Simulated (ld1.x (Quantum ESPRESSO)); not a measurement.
# An RRKJ potential for Ni, from input to tests

Do these settings give a usable potential? It is generated, then checked for transferability, scattering, ghosts and hardness.

Method: ld1.x (Quantum ESPRESSO) 7.5, LDA (PW92), scalar-relativistic.

## 1. Starting point

Typed settings, in words:

| Property | Result |
| --- | --- |
| element | nickel (Ni, Z = 28) |
| type | norm-conserving RRKJ (Kleinman–Bylander form) |
| frozen core | [Ar] |
| valence charge | 10 |
| reference configuration | 3d8 4s2 4p0 |
| partial waves | 4s (bound): rc 2.20 bohr; 4p (bound, empty): rc 2.60 bohr; 3d (bound): rc 1.65 bohr |
| local potential | the d channel |
| core correction | not asked for |

The nodes and maxima of the atom's own shells, from an earlier all-electron run, set the scale for the radii.

All-electron outer shells of the reference configuration (LDA (PW92), scalar-relativistic, ld1.x):

```tsv
shell	level (eV)	outermost node (bohr)	outermost maximum (bohr)
3s	-110.50	0.30	0.64
3p	-71.26	0.27	0.65
3d	-9.14	–	0.63
4s	-5.86	0.92	2.21
4p	-1.34	1.00	3.14
```

## 2. Generation

File Ni.in:

```
 &input
   title='Ni', zed=28., rel=1, dft='PW', iswitch=3,
   config='[Ar] 3d8 4s2 4p0',
   nld=3, rlderiv=2.85, eminld=-3.0, emaxld=5.0, deld=0.02
 /
 &inputp
   pseudotype=2, tm=.false., rho0=0.005, lloc=2,
   nlcc=.false.,
   file_pseudopw='Ni.UPF', file_wfcaegen='ae.wfc', file_wfcncgen='nc.wfc', file_beta='beta', file_chi='chi'
 /
3
4S  1  0   2.00   0.00  2.20  2.20  0.0
4P  2  1   0.00   0.00  2.60  2.60  0.0
3D  3  2   8.00   0.00  1.65  1.65  0.0
 &test
   configts(1)='3d8 4s2 4p0'
 /
```

On the command line:

```console
$ ld1.x < Ni.in > Ni.out
```

Output in Ni.out (without the banner and most projector matrices):

```text
     Program LD1 v.7.5
     --------------------------- All-electron run ----------------------------

     Ni
     scalar relativistic calculation

     atomic number is 28.00
     dft =PW   lsd =0 sic =0 latt =0  beta=0.20 tr2=1.0E-14
     Exchange-correlation= PW
                           (   1   4   0   0   0   0   0)
     mesh =1195 r(mesh) =  98.77016 a.u. xmin = -7.00 dx = 0.01250
     1 Ry =  13.60569312 eV, c = 137.03599908

     n l     nl                  e(Ry)          e(Ha)          e(eV)
     1 0     1S 1( 2.00)      -602.3299      -301.1649     -8195.1153
     2 0     2S 1( 2.00)       -72.0161       -36.0081      -979.8293
     2 1     2P 1( 6.00)       -62.0442       -31.0221      -844.1544
     3 0     3S 1( 2.00)        -8.1217        -4.0608      -110.5009
     3 1     3P 1( 6.00)        -5.2375        -2.6187       -71.2598
     3 2     3D 1( 8.00)        -0.6718        -0.3359        -9.1403
     4 0     4S 1( 2.00)        -0.4307        -0.2153        -5.8596
     4 1     4P 1( 0.00)        -0.0983        -0.0492        -1.3374

     final scf error:  6.5E-15 reached in  34 iterations

     Etot =   -3036.119779 Ry,   -1518.059890 Ha,  -41308.514003 eV

     Ekin =    3076.951429 Ry,    1538.475714 Ha,   41864.056897 eV
     Encl =   -7292.255387 Ry,   -3646.127694 Ha,  -99216.188971 eV
     Eh   =    1300.594402 Ry,     650.297201 Ha,   17695.488315 eV
     Exc  =    -121.410223 Ry,     -60.705112 Ha,   -1651.870243 eV

     normalization and overlap integrals

     s(1S/1S) =  1.000000  <r> =   0.0542  <r2> =    0.0039  r(max) =   0.0353
     s(2S/2S) =  1.000000  <r> =   0.2454  <r2> =    0.0711  r(max) =   0.2055
     s(2P/2P) =  1.000000  <r> =   0.2155  <r2> =    0.0570  r(max) =   0.1641
     s(3S/3S) =  1.000000  <r> =   0.7415  <r2> =    0.6357  r(max) =   0.6410
     s(3P/3P) =  1.000000  <r> =   0.7794  <r2> =    0.7184  r(max) =   0.6491
     s(3D/3D) =  1.000000  <r> =   1.0110  <r2> =    1.3883  r(max) =   0.6252
     s(4S/4S) =  1.000000  <r> =   2.7829  <r2> =    9.0566  r(max) =   2.2096
     s(4P/4P) =  1.000000  <r> =   4.2187  <r2> =   21.6092  r(max) =   3.1355

     ------------------------ End of All-electron run ------------------------

     --------------------- Generating NC pseudopotential ---------------------

      Generating local pot.: lloc=2, matching radius rcloc =   1.6500

      Wfc   4S  rcut= 2.210  Estimated cut-off energy=        9.08 Ry
      Using 4 Bessel functions for this wfc, rho(0) = 0.005
      This function has    0 nodes for 0 < r <    2.210

      Wfc   4P  rcut= 2.632  Estimated cut-off energy=       24.82 Ry
      This function has    0 nodes for 0 < r <    2.632

     ------------------- End of pseudopotential generation -------------------

     [... the all-electron block is printed once more ...]


     Computing logarithmic derivative in   2.85498
     Computing logarithmic derivative in   2.85498
     Computing the partial wave expansion
     R is outside the sphere for l=    0 j= 0.00
     R is outside the sphere for l=    1 j= 0.00
       no projector for channel:   2

     ---------------------- Testing the pseudopotential ----------------------

     Ni
     scalar relativistic calculation

     atomic number is 28.00   valence charge is 10.00
     dft =PW   lsd =0 sic =0 latt =0  beta=0.20 tr2=1.0E-14
     mesh =1195 r(mesh) =  98.77016 xmin = -7.00 dx = 0.01250

     n l     nl             e AE (Ry)        e PS (Ry)    De AE-PS (Ry)
     3 2     3D   1( 8.00)       -0.67180       -0.67180        0.00000
     1 0     4S   1( 2.00)       -0.43067       -0.43067        0.00000
     2 1     4P   1( 0.00)       -0.09830       -0.09830        0.00000

     eps = 6.7E-15  iter = 26

     Etot =   -3036.119779 Ry,   -1518.059890 Ha,  -41308.514003 eV
     Etotps =   -72.800044 Ry,     -36.400022 Ha,    -990.495055 eV

     Ekin =      99.970607 Ry,      49.985303 Ha,    1360.169396 eV
     Encl =    -232.019641 Ry,    -116.009821 Ha,   -3156.788040 eV
     Ehrt =      70.267785 Ry,      35.133892 Ha,     956.041918 eV
     Ecxc =     -11.853740 Ry,      -5.926870 Ha,    -161.278350 eV
     Epseu=       0.834946 Ry,       0.417473 Ha,      11.360021 eV

     ---------------------- End of pseudopotential test ----------------------
```

It took 1.9 s on 1 thread of Neoverse-V2, shared host. (Generation and the later configuration tests together.)

Partial waves on a coarse radial grid (AE all-electron, PS pseudo):

```
r (bohr)    4s AE   4s PS    4p AE   4p PS
   0.130   0.1467  0.0228   0.1023  0.0010
   0.260   0.0619  0.0445   0.0057  0.0044
   0.390  -0.1691  0.0651  -0.1161  0.0107
   0.520  -0.2756  0.0865  -0.1706  0.0211
   0.650  -0.2494  0.1124  -0.1622  0.0363
   0.780  -0.1454  0.1467  -0.1154  0.0574
   0.910  -0.0104  0.1925  -0.0506  0.0844
   1.040   0.1271  0.2504   0.0200  0.1172
   1.170   0.2528  0.3180   0.0894  0.1548
   1.300   0.3604  0.3901   0.1541  0.1957
   1.430   0.4484  0.4602   0.2127  0.2380
   1.560   0.5174  0.5223   0.2646  0.2799
   1.690   0.5693  0.5721   0.3099  0.3194
   1.820   0.6062  0.6081   0.3489  0.3553
   1.950   0.6303  0.6312   0.3823  0.3867
   2.080   0.6436  0.6438   0.4103  0.4133
   2.210   0.6480  0.6480   0.4337  0.4354
   2.340   0.6452  0.6452   0.4527  0.4534
   2.470   0.6365  0.6365   0.4678  0.4680
   2.600   0.6232  0.6232   0.4796  0.4796
   2.730   0.6063  0.6063   0.4883  0.4883
   2.860   0.5866  0.5866   0.4942  0.4942
   2.990   0.5649  0.5649   0.4977  0.4977
   3.120   0.5418  0.5418   0.4990  0.4990
   3.250   0.5177  0.5177   0.4985  0.4985
   3.380   0.4932  0.4932   0.4962  0.4962
```

## 3. Configuration tests

File Ni.test.in:

```
 &input
   title='Ni', zed=28., rel=1, dft='PW', iswitch=2,
   config='[Ar] 3d8 4s2 4p0'
 /
 &test
   file_pseudo='Ni.UPF', nconf=10,
   configts(1)='3d8 4s2 4p0',
   configts(2)='3d8 4s1 4p0',
   configts(3)='3d8 4s0 4p0',
   configts(4)='3d7 4s0 4p0',
   configts(5)='3d7 4s2 4p1',
   configts(6)='3d8 4s1.5 4p0',
   configts(7)='3d8 4s0 4p2',
   configts(8)='3d8 4s0 4p1',
   configts(9)='3d8 4s2 4p0', lsdts(9)=1,
   configts(10)='3d8 4s1 4p0', lsdts(10)=1
 /
```

On the command line:

```console
$ ld1.x < Ni.test.in > Ni.test.out
```

Ni.test.out, the pseudopotential blocks, each with the warnings that came before it:

```text
     ---------------------- Testing the pseudopotential ----------------------

     Ni
     scalar relativistic calculation

     atomic number is 28.00   valence charge is 10.00
     dft =PW   lsd =0 sic =0 latt =0  beta=0.20 tr2=1.0E-14
     mesh =1195 r(mesh) =  98.77016 xmin = -7.00 dx = 0.01250

     n l     nl             e AE (Ry)        e PS (Ry)    De AE-PS (Ry)
     3 2     3D   1( 8.00)       -0.67180       -0.67180        0.00000
     1 0     4S   1( 2.00)       -0.43067       -0.43067        0.00000
     2 1     4P   1( 0.00)       -0.09830       -0.09830        0.00000

     eps = 7.1E-15  iter = 29

     Etot =   -3036.119779 Ry,   -1518.059890 Ha,  -41308.514003 eV
     Etotps =   -72.800045 Ry,     -36.400022 Ha,    -990.495071 eV

     Ekin =      99.970605 Ry,      49.985303 Ha,    1360.169379 eV
     Encl =    -232.019642 Ry,    -116.009821 Ha,   -3156.788051 eV
     Ehrt =      70.267786 Ry,      35.133893 Ha,     956.041929 eV
     Ecxc =     -11.853740 Ry,      -5.926870 Ha,    -161.278351 eV
     Epseu=       0.834946 Ry,       0.417473 Ha,      11.360023 eV

     ---------------------- End of pseudopotential test ----------------------

     Warning: n=2, l=1 expected 0 nodes, found 1
     ---------------------- Testing the pseudopotential ----------------------

     Ni
     [...]
     n l     nl             e AE (Ry)        e PS (Ry)    De AE-PS (Ry)
     3 2     3D   1( 8.00)       -1.34235       -1.33900       -0.00335
     1 0     4S   1( 1.00)       -0.99266       -0.99217       -0.00049
     2 1     4P   1( 0.00)       -0.57281       -0.57964        0.00683  !

     eps = 8.2E-15  iter = 16

     Etot =   -3035.414623 Ry,   -1517.707312 Ha,  -41298.919866 eV
     Etotps =   -72.095005 Ry,     -36.047502 Ha,    -980.902512 eV
     dEtot_ae =       0.705156 Ry
     dEtot_ps =       0.705040 Ry,   Delta E=       0.000116 Ry

     [...]
     ---------------------- End of pseudopotential test ----------------------

     ---------------------- Testing the pseudopotential ----------------------

     Ni
     [...]
     n l     nl             e AE (Ry)        e PS (Ry)    De AE-PS (Ry)
     3 2     3D   1( 8.00)       -2.11016       -2.10181       -0.00836  !
     1 0     4S   1( 0.00)       -1.60490       -1.60266       -0.00225
     2 1     4P   1( 0.00)       -1.10631       -1.35354        0.24723  !

     eps = 6.1E-16  iter = 15

     Etot =   -3034.117141 Ry,   -1517.058571 Ha,  -41281.266723 eV
     Etotps =   -70.798590 Ry,     -35.399295 Ha,    -963.263888 eV
     dEtot_ae =       2.002638 Ry
     dEtot_ps =       2.001455 Ry,   Delta E=       0.001183 Ry

     [...]
     ---------------------- End of pseudopotential test ----------------------

     ---------------------- Testing the pseudopotential ----------------------

     Ni
     [...]
     n l     nl             e AE (Ry)        e PS (Ry)    De AE-PS (Ry)
     3 2     3D   1( 7.00)       -3.48316       -3.50060        0.01743  !
     1 0     4S   1( 0.00)       -2.46586       -2.45986       -0.00600  !
     2 1     4P   1( 0.00)       -1.86613       -1.86613        0.00000

     eps = 4.8E-15  iter = 17

     Etot =   -3031.338647 Ry,   -1515.669324 Ha,  -41243.463385 eV
     Etotps =   -68.016011 Ry,     -34.008006 Ha,    -925.404973 eV
     dEtot_ae =       4.781132 Ry
     dEtot_ps =       4.784034 Ry,   Delta E=      -0.002902 Ry

     [...]
     ---------------------- End of pseudopotential test ----------------------

     BEWARE! Errors in PS-KS equations
     Warning: n=1, l=0 expected 0 nodes, found 1
     Warning: n=3, l=2 expected 0 nodes, found 1
     ---------------------- Testing the pseudopotential ----------------------

     Ni
     [...]
     n l     nl             e AE (Ry)        e PS (Ry)    De AE-PS (Ry)
     3 2     3D   1( 7.00)       -1.20938       -3.50060        2.29121  !
     1 0     4S   1( 2.00)       -0.60751       -1.17788        0.57037  !
     2 1     4P   1( 1.00)       -0.20226       -0.25565        0.05339  !

     eps = 8.8E-15  iter = 52

     Etot =   -3035.335900 Ry,   -1517.667950 Ha,  -41297.848776 eV
     Etotps =   -70.627422 Ry,     -35.313711 Ha,    -960.935033 eV
     dEtot_ae =       0.783880 Ry
     dEtot_ps =       2.172623 Ry,   Delta E=      -1.388743 Ry

     [...]
     ---------------------- End of pseudopotential test ----------------------

     ---------------------- Testing the pseudopotential ----------------------

     Ni
     [...]
     n l     nl             e AE (Ry)        e PS (Ry)    De AE-PS (Ry)
     3 2     3D   1( 8.00)       -0.99270       -0.99122       -0.00148
     1 0     4S   1( 1.50)       -0.70201       -0.70186       -0.00015
     2 1     4P   1( 0.00)       -0.32295       -0.32294       -0.00001

     eps = 4.1E-15  iter = 20

     Etot =   -3035.837561 Ry,   -1517.918780 Ha,  -41304.674223 eV
     Etotps =   -72.517833 Ry,     -36.258917 Ha,    -986.655383 eV
     dEtot_ae =       0.282219 Ry
     dEtot_ps =       0.282212 Ry,   Delta E=       0.000007 Ry

     [...]
     ---------------------- End of pseudopotential test ----------------------

     BEWARE! Errors in PS-KS equations
     ---------------------- Testing the pseudopotential ----------------------

     Ni
     [...]
     n l     nl             e AE (Ry)        e PS (Ry)    De AE-PS (Ry)
     3 2     3D   1( 8.00)       -0.93121       -2.10181        1.17060  !
     1 0     4S   1( 0.00)       -0.59409       -0.57220       -0.02189  !
     2 1     4P   1( 2.00)       -0.21610       -0.22869        0.01259  !

     eps = 1.3E-15  iter = 48

     Etot =   -3035.408608 Ry,   -1517.704304 Ha,  -41298.838027 eV
     Etotps =   -71.255967 Ry,     -35.627983 Ha,    -969.486816 eV
     dEtot_ae =       0.711171 Ry
     dEtot_ps =       1.544078 Ry,   Delta E=      -0.832907 Ry

     [...]
     ---------------------- End of pseudopotential test ----------------------

     BEWARE! Errors in PS-KS equations
     ---------------------- Testing the pseudopotential ----------------------

     Ni
     [...]
     n l     nl             e AE (Ry)        e PS (Ry)    De AE-PS (Ry)
     3 2     3D   1( 8.00)       -1.45821       -2.10181        0.64359  !
     1 0     4S   1( 0.00)       -1.06593       -1.38571        0.31978  !
     2 1     4P   1( 1.00)       -0.63618       -0.71272        0.07654  !

     eps = 2.1E-15  iter = 56

     Etot =   -3034.990354 Ry,   -1517.495177 Ha,  -41293.147392 eV
     Etotps =   -71.511306 Ry,     -35.755653 Ha,    -972.960891 eV
     dEtot_ae =       1.129425 Ry
     dEtot_ps =       1.288738 Ry,   Delta E=      -0.159313 Ry

     [...]
     ---------------------- End of pseudopotential test ----------------------

     ---------------------- Testing the pseudopotential ----------------------

     Ni
     [...]
     n l     nl             e AE (Ry)        e PS (Ry)    De AE-PS (Ry)
     3 2     3D   1( 5.00)       -0.73429       -0.78227        0.04798  !
     1 0     4S   1( 1.00)       -0.44270       -0.44352        0.00082
     2 1     4P   1( 0.00)       -0.10247       -0.10185       -0.00062
     3 2     3D   2( 3.00)       -0.59575       -0.53692       -0.05883  !
     1 0     4S   2( 1.00)       -0.41766       -0.41820        0.00053
     2 1     4P   2( 0.00)       -0.09433       -0.09580        0.00147

     eps = 4.4E-15  iter = 35

     Etot =   -3036.189067 Ry,   -1518.094534 Ha,  -41309.456715 eV
     Etotps =   -72.922244 Ry,     -36.461122 Ha,    -992.157671 eV
     dEtot_ae =      -0.069288 Ry
     dEtot_ps =      -0.122199 Ry,   Delta E=       0.052911 Ry

     [...]
     ---------------------- End of pseudopotential test ----------------------

     ---------------------- Testing the pseudopotential ----------------------

     Ni
     [...]
     n l     nl             e AE (Ry)        e PS (Ry)    De AE-PS (Ry)
     3 2     3D   1( 5.00)       -1.40565       -1.44599        0.04033  !
     1 0     4S   1( 1.00)       -1.03446       -1.03536        0.00090
     2 1     4P   1( 0.00)       -0.60439       -0.60439        0.00000
     3 2     3D   2( 3.00)       -1.24904       -1.18293       -0.06611  !
     1 0     4S   2( 0.00)       -0.92564       -0.92250       -0.00314
     2 1     4P   2( 0.00)       -0.52029       -0.52056        0.00027

     eps = 3.9E-15  iter = 18

     Etot =   -3035.519500 Ry,   -1517.759750 Ha,  -41300.346790 eV
     Etotps =   -72.253584 Ry,     -36.126792 Ha,    -983.060097 eV
     dEtot_ae =       0.600279 Ry
     dEtot_ps =       0.546461 Ry,   Delta E=       0.053819 Ry

     [...]
     ---------------------- End of pseudopotential test ----------------------
```

3 tests gave no usable energy difference (3d7 4s2 4p1; 3d8 4s0 4p2; 3d8 4s0 4p1).

Excitation and ionisation energies from 3d8 4s2 4p0, with the error of the potential. Spin-polarised rows fill open shells by Hund's rule and count from the unpolarised reference. A star marks tests that logged a warning.

```csv
valence configuration,charge,ΔE all-electron (eV),error AE − PS (meV)
3d8 4s1 4p0 *,+1,9.594,+1.6
3d8 4s0 4p0,+2,27.247,+16
3d7 4s0 4p0,+3,65.051,-39
3d8 4s1.5 4p0,+0.5,3.840,+0.1
3d8 4s2 4p0 (spin-polarised),0,-0.943,+720
3d8 4s1 4p0 (spin-polarised),+1,8.167,+732
```

## 4. Scattering by logarithmic derivatives

Taken from the files of the generation run. The phase is arctan(r·u′/u) with u = r·R, unwrapped, with energies in Ry. A pole is an energy at which the radial function vanishes at the test radius. The pseudo phase is shifted by a multiple of π to meet the all-electron one at the reference energy. Levels narrower than the energy grid can be missing from the poles. The last column is the largest difference on the grid between −1 and +1 Ry.

| channel | radius (bohr) | reference (Ry) | poles AE | poles PS | window around the reference with phases within 0.05 rad (Ry) | largest difference near zero (rad) |
| --- | --- | --- | --- | --- | --- | --- |
| s | 2.85 | -0.43 | 0.66 | 0.64 | below 2.2 | 0.005 |
| p | 2.85 | -0.10 | 1.56 | 1.55 | below 3.6 | 0.001 |
| d | 2.85 | -0.67 | -0.62, 3.22 | -0.62, 3.63 | below 0.7 | 0.082 |

Phases (rad) along the scan:

```
E (Ry)    d AE    d PS    p AE    p PS
 -3.00   1.375   1.375   1.354   1.354
 -2.52   1.357   1.358   1.331   1.331
 -2.04   1.335   1.335   1.298   1.298
 -1.56   1.300   1.301   1.248   1.248
 -1.08   1.227   1.228   1.161   1.161
 -0.60  -1.621  -1.620   0.966   0.966
 -0.12  -1.908  -1.902   0.283   0.283
  0.36  -2.075  -2.056  -0.984  -0.985
  0.84  -2.470  -2.388  -1.380  -1.381
  1.32  -3.582  -3.341  -1.525  -1.526
  1.80  -4.302  -4.188  -1.609  -1.611
  2.28  -4.535  -4.471  -1.676  -1.680
  2.76  -4.644  -4.596  -1.748  -1.756
  3.24  -4.715  -4.669  -1.850  -1.870
  3.72  -4.772  -4.721  -2.055  -2.121
  4.20  -4.831  -4.766  -2.705  -3.023
  4.68  -4.906  -4.810  -3.935  -4.122
```

## 5. Plane-wave convergence, by spherical Bessel functions

This step uses the generator's waves and projectors in a separate script. Basis: spherical Bessel functions vanishing at 20 bohr, q² up to the cutoff; potential fixed at the reference.

All-electron valence levels (Ry): 4s -0.4307, 4p -0.0983, 3d -0.6718. The lowest levels of each channel (Ry) by cutoff; the last column sums, over occupied levels, occupation times the distance from the level at 400 Ry. A positive value at high cutoff is not a bound level.

```
cutoff (Ry)      s #1     s #2     p #1     p #2     d #1    f #1  Σ f·Δε (mRy)
          8   -0.4265   0.0080  -0.0970   0.0498   0.0645  0.1143        5899.1
         15   -3.3079  -0.4173  -0.0982   0.0497   0.0644  0.1143        5916.2
         21   -7.1002  -0.4271  -0.0983   0.0497   0.0641  0.1143        5894.7
         35  -11.0982  -0.4306  -1.9978  -0.0983   0.0610  0.1143        5862.5
         50  -12.4910  -0.4307  -3.5033  -0.0983  -0.3266  0.1143        2761.8
         60  -12.6734  -0.4307  -3.9607  -0.0983  -0.5201  0.1143        1213.3
         90  -12.7336  -0.4307  -4.2778  -0.0983  -0.6671  0.1143          37.4
        110  -12.7348  -0.4307  -4.2809  -0.0983  -0.6713  0.1143           3.8
        120  -12.7355  -0.4307  -4.2811  -0.0983  -0.6714  0.1143           2.8
        160  -12.7366  -0.4307  -4.2820  -0.0983  -0.6716  0.1143           1.5
        180  -12.7369  -0.4307  -4.2822  -0.0983  -0.6717  0.1143           0.6
        230  -12.7370  -0.4307  -4.2825  -0.0983  -0.6718  0.1143           0.0
        400  -12.7370  -0.4307  -4.2825  -0.0983  -0.6718  0.1143           0.0
```

The sum stays within 10 mRy from 110 Ry and within 1 mRy from 180 Ry. The sum leaves out empty levels, which can need more. Ghost test: ghost states, bound below the all-electron valence or empty levels of the same l: s at -173.3 eV, p at -58.3 eV.

## 6. Summary of results

| quantity | value |
| --- | --- |
| cutoffs for 10 and 1 mRy, occupied levels | 110 Ry and 180 Ry |
| bound ghosts | s at -173.30 eV, p at -58.27 eV |
| largest test error (AE − PS), unpolarised tests | -39 meV, for 3d7 4s0 4p0 (3 tests unsolved) |
| largest phase difference near zero energy, channels read | 0.082 rad |

A bound ghost (s, p) makes it unfit for use: electrons can fall into a state that the atom doesn't have. The worst unpolarised test, 3d7 4s0 4p0, is off by 39 meV on 65.1 eV; by total energies transferability rates as fair where solved. That test lies far up in energy; among those under 40 eV, nearer to bonding, the largest error is 16 meV. The spin-polarised tests miss by far more, up to 732 meV (3d8 4s1 4p0). Of the tests 3 gave no usable energy difference, which is a warning in itself. The potential is hard: the looser tolerance needs 110 Ry. The slowest occupied level is 3d: taken alone it needs 110 Ry to come within 1 mRy, against 30 Ry for 4s. Near zero energy the largest phase difference among the channels read is 0.08 rad, in the d channel.
